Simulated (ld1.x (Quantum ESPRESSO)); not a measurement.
# A PAW potential for osmium, from input to tests, part 2 of 2

Task: generate the file, and judge it by its errors in other configurations, its logarithmic derivatives, its ghosts and its cutoff.

ld1.x (Quantum ESPRESSO) 7.5; PBEsol, scalar-relativistic. Step numbers count through all parts.

## Step 3: Testing the new file in other configurations

File Os.test.in:

```
 &input
   title='Os', zed=76., rel=1, dft='PBESOL', iswitch=2,
   config='[Xe] 4f14 5d6 6s2 6p0'
 /
 &test
   file_pseudo='Os.UPF', nconf=8,
   configts(1)='5s2 5p6 5d6 6s2 6p0',
   configts(2)='5s2 5p6 5d6 6s1 6p0',
   configts(3)='5s2 5p6 5d6 6s0 6p0',
   configts(4)='5s2 5p6 5d5 6s0 6p0',
   configts(5)='5s2 5p6 5d7 6s0 6p0',
   configts(6)='5s2 5p6 5d6 6s1 6p1',
   configts(7)='5s2 5p6 5d5 6s2 6p0',
   configts(8)='5s2 5p6 5d5 6s2 6p1'
 /
```

Launch:

```sh
$ ld1.x < Os.test.in > Os.test.out
```

Os.test.out, the pseudopotential blocks, each with the warnings that came before it:

```text
     ---------------------- Testing the pseudopotential ----------------------

     Os
     scalar relativistic calculation

     atomic number is 76.00   valence charge is 16.00
     dft =SLA  PW   PSX  PSC   lsd =0 sic =0 latt =0  beta=0.20 tr2=1.0E-14
     mesh =1275 r(mesh) =  98.91557 xmin = -7.00 dx = 0.01250

     n l     nl             e AE (Ry)        e PS (Ry)    De AE-PS (Ry)
     1 0     5S   1( 2.00)       -6.73233       -6.73229       -0.00004
     2 1     5P   1( 6.00)       -3.73822       -3.73819       -0.00003
     3 2     5D   1( 6.00)       -0.46198       -0.46197       -0.00000
     2 0     6S   1( 2.00)       -0.45476       -0.45475       -0.00000
     3 1     6P   1( 0.00)       -0.09062       -0.09062       -0.00000

     eps = 1.9E-15  iter =  9

     Etot =  -34497.821361 Ry,  -17248.910680 Ha, -469366.770844 eV
     Etotps =  -822.744184 Ry,    -411.372092 Ha,  -11194.004882 eV

     Ekin =     327.878879 Ry,     163.939440 Ha,    4461.019416 eV
     Encl =    -633.334004 Ry,    -316.667002 Ha,   -8616.948100 eV
     Ehrt =     149.142637 Ry,      74.571319 Ha,    2029.188955 eV
     Ecxc =    -666.431697 Ry,    -333.215848 Ha,   -9067.265152 eV
     (Ecc =    -119.529957 Ry,     -59.764979 Ha,   -1626.287915 eV)

     ---------------------- End of pseudopotential test ----------------------

     ---------------------- Testing the pseudopotential ----------------------

     Os
     scalar relativistic calculation

     atomic number is 76.00   valence charge is 16.00
     dft =SLA  PW   PSX  PSC   lsd =0 sic =0 latt =0  beta=0.20 tr2=1.0E-14
     mesh =1275 r(mesh) =  98.91557 xmin = -7.00 dx = 0.01250

     n l     nl             e AE (Ry)        e PS (Ry)    De AE-PS (Ry)
     1 0     5S   1( 2.00)       -7.32502       -7.31751       -0.00751  !
     2 1     5P   1( 6.00)       -4.33293       -4.32803       -0.00489
     3 2     5D   1( 6.00)       -1.04243       -1.03907       -0.00335
     2 0     6S   1( 1.00)       -0.96931       -0.96863       -0.00068
     3 1     6P   1( 0.00)       -0.51879       -0.51991        0.00112

     eps = 9.1E-15  iter = 18

     Etot =  -34497.114030 Ry,  -17248.557015 Ha, -469357.147125 eV
     Etotps =  -822.036772 Ry,    -411.018386 Ha,  -11184.380051 eV
     dEtot_ae =       0.707330 Ry
     dEtot_ps =       0.707412 Ry,   Delta E=      -0.000082 Ry

     Ekin =     327.473647 Ry,     163.736823 Ha,    4455.505943 eV
     Encl =    -623.534817 Ry,    -311.767409 Ha,   -8483.623378 eV
     Ehrt =     140.073294 Ry,      70.036647 Ha,    1905.794259 eV
     Ecxc =    -666.048895 Ry,    -333.024448 Ha,   -9062.056874 eV
     (Ecc =    -119.529957 Ry,     -59.764979 Ha,   -1626.287915 eV)

     ---------------------- End of pseudopotential test ----------------------

     BEWARE! Errors in PS-KS equations
     Warning: n=1, l=0 expected 0 nodes, found 1
     Warning: n=2, l=0 expected 1 nodes, found 3
     Warning: n=2, l=1 expected 0 nodes, found 1
     ---------------------- Testing the pseudopotential ----------------------

     Os
     scalar relativistic calculation

     atomic number is 76.00   valence charge is 16.00
     dft =SLA  PW   PSX  PSC   lsd =0 sic =0 latt =0  beta=0.20 tr2=1.0E-14
     mesh =1275 r(mesh) =  98.91557 xmin = -7.00 dx = 0.01250

     n l     nl             e AE (Ry)        e PS (Ry)    De AE-PS (Ry)
     1 0     5S   1( 2.00)       -7.99351       -5.35174       -2.64177  !
     2 1     5P   1( 6.00)       -5.00198       -5.00198        0.00000
     3 2     5D   1( 6.00)       -1.68717       -1.73328        0.04611  !
     2 0     6S   1( 0.00)       -1.52758       -1.52758        0.00000
     3 1     6P   1( 0.00)       -1.00186       -1.00186        0.00000

     eps = 3.4E-16  iter = 14

     Etot =  -34495.868979 Ry,  -17247.934490 Ha, -469340.207344 eV
     Etotps =  -689.264012 Ry,    -344.632006 Ha,   -9377.914634 eV
     dEtot_ae =       1.952381 Ry
     dEtot_ps =     133.480171 Ry,   Delta E=    -131.527790 Ry

     Ekin =     -51.115060 Ry,     -25.557530 Ha,    -695.455823 eV
     Encl =       0.000000 Ry,       0.000000 Ha,       0.000000 eV
     Ehrt =       0.000000 Ry,       0.000000 Ha,       0.000000 eV
     Ecxc =    -638.148952 Ry,    -319.074476 Ha,   -8682.458811 eV
     (Ecc =    -119.529957 Ry,     -59.764979 Ha,   -1626.287915 eV)

     ---------------------- End of pseudopotential test ----------------------

     BEWARE! Errors in PS-KS equations
     ---------------------- Testing the pseudopotential ----------------------

     Os
     scalar relativistic calculation

     atomic number is 76.00   valence charge is 16.00
     dft =SLA  PW   PSX  PSC   lsd =0 sic =0 latt =0  beta=0.20 tr2=1.0E-14
     mesh =1275 r(mesh) =  98.91557 xmin = -7.00 dx = 0.01250

     n l     nl             e AE (Ry)        e PS (Ry)    De AE-PS (Ry)
     1 0     5S   1( 2.00)       -8.98740       -9.19509        0.20768  !
     2 1     5P   1( 6.00)       -5.97622       -5.97622        0.00000
     3 2     5D   1( 5.00)       -2.57362       -2.57362        0.00000
     2 0     6S   1( 0.00)       -2.23323       -2.23323        0.00000
     3 1     6P   1( 0.00)       -1.61084       -1.61084        0.00000

     eps = 1.3E-19  iter =  4

     Etot =  -34493.746456 Ry,  -17246.873228 Ha, -469311.328938 eV
     Etotps =  -705.264544 Ry,    -352.632272 Ha,   -9595.612958 eV
     dEtot_ae =       4.074905 Ry
     dEtot_ps =     117.479640 Ry,   Delta E=    -113.404735 Ry

     Ekin =     -67.115592 Ry,     -33.557796 Ha,    -913.154147 eV
     Encl =       0.000000 Ry,       0.000000 Ha,       0.000000 eV
     Ehrt =       0.000000 Ry,       0.000000 Ha,       0.000000 eV
     Ecxc =    -638.148952 Ry,    -319.074476 Ha,   -8682.458811 eV
     (Ecc =    -119.529957 Ry,     -59.764979 Ha,   -1626.287915 eV)

     ---------------------- End of pseudopotential test ----------------------

     ---------------------- Testing the pseudopotential ----------------------

     Os
     scalar relativistic calculation

     atomic number is 76.00   valence charge is 16.00
     dft =SLA  PW   PSX  PSC   lsd =0 sic =0 latt =0  beta=0.20 tr2=1.0E-14
     mesh =1275 r(mesh) =  98.91557 xmin = -7.00 dx = 0.01250

     n l     nl             e AE (Ry)        e PS (Ry)    De AE-PS (Ry)
     1 0     5S   1( 2.00)       -7.12088       -7.12462        0.00375
     2 1     5P   1( 6.00)       -4.14170       -4.14254        0.00084
     3 2     5D   1( 7.00)       -0.90210       -0.90888        0.00678  !
     2 0     6S   1( 0.00)       -0.89438       -0.89537        0.00099
     3 1     6P   1( 0.00)       -0.47209       -0.47292        0.00083

     eps = 8.5E-15  iter = 33

     Etot =  -34497.153992 Ry,  -17248.576996 Ha, -469357.690832 eV
     Etotps =  -822.079307 Ry,    -411.039654 Ha,  -11184.958775 eV
     dEtot_ae =       0.667369 Ry
     dEtot_ps =       0.664877 Ry,   Delta E=       0.002492 Ry

     Ekin =     327.645033 Ry,     163.822516 Ha,    4457.837767 eV
     Encl =    -625.950413 Ry,    -312.975207 Ha,   -8516.489233 eV
     Ehrt =     142.563187 Ry,      71.281593 Ha,    1939.670967 eV
     Ecxc =    -666.337113 Ry,    -333.168557 Ha,   -9065.978276 eV
     (Ecc =    -119.529957 Ry,     -59.764979 Ha,   -1626.287915 eV)

     ---------------------- End of pseudopotential test ----------------------

     ---------------------- Testing the pseudopotential ----------------------

     Os
     scalar relativistic calculation

     atomic number is 76.00   valence charge is 16.00
     dft =SLA  PW   PSX  PSC   lsd =0 sic =0 latt =0  beta=0.20 tr2=1.0E-14
     mesh =1275 r(mesh) =  98.91557 xmin = -7.00 dx = 0.01250

     n l     nl             e AE (Ry)        e PS (Ry)    De AE-PS (Ry)
     1 0     5S   1( 2.00)       -6.86453       -6.84520       -0.01933  !
     2 1     5P   1( 6.00)       -3.87099       -3.85756       -0.01342  !
     3 2     5D   1( 6.00)       -0.58361       -0.57281       -0.01080  !
     2 0     6S   1( 1.00)       -0.54409       -0.54146       -0.00263
     3 1     6P   1( 1.00)       -0.15556       -0.15628        0.00072

     eps = 6.7E-15  iter = 17

     Etot =  -34497.444989 Ry,  -17248.722495 Ha, -469361.650049 eV
     Etotps =  -822.368865 Ry,    -411.184432 Ha,  -11188.898406 eV
     dEtot_ae =       0.376371 Ry
     dEtot_ps =       0.375319 Ry,   Delta E=       0.001052 Ry

     Ekin =     327.915020 Ry,     163.957510 Ha,    4461.511132 eV
     Encl =    -631.267034 Ry,    -315.633517 Ha,   -8588.825549 eV
     Ehrt =     147.324201 Ry,      73.662101 Ha,    2004.447873 eV
     Ecxc =    -666.341051 Ry,    -333.170526 Ha,   -9066.031862 eV
     (Ecc =    -119.529957 Ry,     -59.764979 Ha,   -1626.287915 eV)

     ---------------------- End of pseudopotential test ----------------------
```

4 tests gave no usable energy difference (5s2 5p6 5d6 6s0 6p0; 5s2 5p6 5d5 6s0 6p0; 5s2 5p6 5d5 6s2 6p0; 5s2 5p6 5d5 6s2 6p1); the test run stopped with "negative rho".

The tests as a table, with energies relative to 5s2 5p6 5d6 6s2 6p0.

| valence configuration | charge | ΔE all-electron (eV) | error AE − PS (meV) |
| --- | --- | --- | --- |
| 5s2 5p6 5d6 6s1 6p0 | +1 | 9.624 | -1.1 |
| 5s2 5p6 5d7 6s0 6p0 | +1 | 9.080 | +34 |
| 5s2 5p6 5d6 6s1 6p1 | 0 | 5.121 | +14 |

## Step 4: Logarithmic derivatives

Taken from the files of the generation run. The phase is arctan(r·u′/u) with u = r·R, unwrapped, with energies in Ry. A pole is an energy at which the radial function vanishes at the test radius. The pseudo phase is shifted by a multiple of π to meet the all-electron one at the reference energy. Levels narrower than the energy grid can be missing from the poles. Left out: d, where the overlap operator is not positive , so their phases aren't trusted. The last column is the largest difference on the grid between −1 and +1 Ry.

```tsv
channel	radius (bohr)	reference (Ry)	poles AE	poles PS	window around the reference with phases within 0.05 rad (Ry)	largest difference near zero (rad)
s	3.36	-0.45	-6.74, 0.29	-6.74, 0.28	below 2.2	0.001
p	3.36	-0.09	-3.74, 1.34	-3.74, 1.25, 4.28	below 1.8	0.009
```

Phases (rad) along the scan:

| E (Ry) | p AE | p PS | s AE | s PS |
| --- | --- | --- | --- | --- |
| -9.00 | 1.470 | 1.470 | 1.468 | 1.468 |
| -8.52 | 1.466 | 1.466 | 1.465 | 1.465 |
| -8.04 | 1.463 | 1.463 | 1.462 | 1.462 |
| -7.56 | 1.460 | 1.460 | 1.458 | 1.458 |
| -7.08 | 1.456 | 1.456 | 1.454 | 1.454 |
| -6.60 | 1.451 | 1.451 | -1.692 | -1.692 |
| -6.12 | 1.446 | 1.446 | -1.697 | -1.697 |
| -5.64 | 1.441 | 1.441 | -1.703 | -1.703 |
| -5.16 | 1.434 | 1.434 | -1.710 | -1.710 |
| -4.68 | 1.426 | 1.426 | -1.719 | -1.719 |
| -4.20 | 1.416 | 1.416 | -1.728 | -1.728 |
| -3.72 | -1.675 | -1.675 | -1.741 | -1.741 |
| -3.24 | -1.744 | -1.744 | -1.756 | -1.756 |
| -2.76 | -1.763 | -1.763 | -1.778 | -1.778 |
| -2.28 | -1.786 | -1.787 | -1.809 | -1.809 |
| -1.80 | -1.820 | -1.821 | -1.861 | -1.861 |
| -1.32 | -1.876 | -1.877 | -1.972 | -1.972 |
| -0.84 | -1.987 | -1.988 | -2.415 | -2.415 |
| -0.36 | -2.328 | -2.329 | -4.255 | -4.255 |
| 0.12 | -3.784 | -3.785 | -4.659 | -4.659 |
| 0.60 | -4.483 | -4.489 | -4.786 | -4.786 |
| 1.08 | -4.660 | -4.673 | -4.878 | -4.880 |
| 1.56 | -4.749 | -4.777 | -4.999 | -5.003 |
| 2.04 | -4.820 | -4.895 | -5.275 | -5.296 |
| 2.52 | -4.903 | -5.259 | -6.415 | -6.525 |
| 3.00 | -5.050 | -7.357 | -7.405 | -7.440 |
| 3.48 | -5.527 | -7.719 | -7.639 | -7.656 |
| 3.96 | -7.049 | -7.816 | -7.735 | -7.747 |
| 4.44 | -7.547 | -7.871 | -7.790 | -7.801 |
| 4.92 | -7.690 | -7.914 | -7.828 | -7.840 |

## Step 5: Cutoff and ghost test in a Bessel basis

A separate test, outside the generator: the pseudo-atom's Hamiltonian at the reference potential is diagonalised in spherical Bessel functions j_l(qr) that vanish at 20 bohr, with q² up to the cutoff.

No cutoffs are read. The overlap operator is not positive in d (lowest eigenvalue -0.158), so the test is not defined there. The ghost test is not conclusive.

## Step 6: Results

This closing draws on all 2 parts.

| quantity | value |
| --- | --- |
| cutoffs | not determined |
| bound ghosts | not determined |
| largest test error (AE − PS) | +34 meV, for 5s2 5p6 5d7 6s0 6p0 (4 tests unsolved) |
| largest phase difference near zero energy, channels read | 0.009 rad |
| lowest eigenvalue of the overlap (Bessel basis) | -0.158 (d) |

The overlap operator is not positive definite in d, so a plane-wave run would break down once the basis is large enough. By total energies transferability is fair where solved: the largest error is 34 meV on 9.1 eV, for 5s2 5p6 5d7 6s0 6p0. The test run broke off, so later configurations gave nothing; the verdict rests on few tests. No cutoffs are read. Ghosts could not be judged. Near zero energy the phases of the channels with partial waves that could be evaluated agree within 0.009 rad. 

The calculation behind this took 2.7 s (wall time) on one thread of Arm Neoverse V1. The machine was shared with other jobs, which can slow a run.
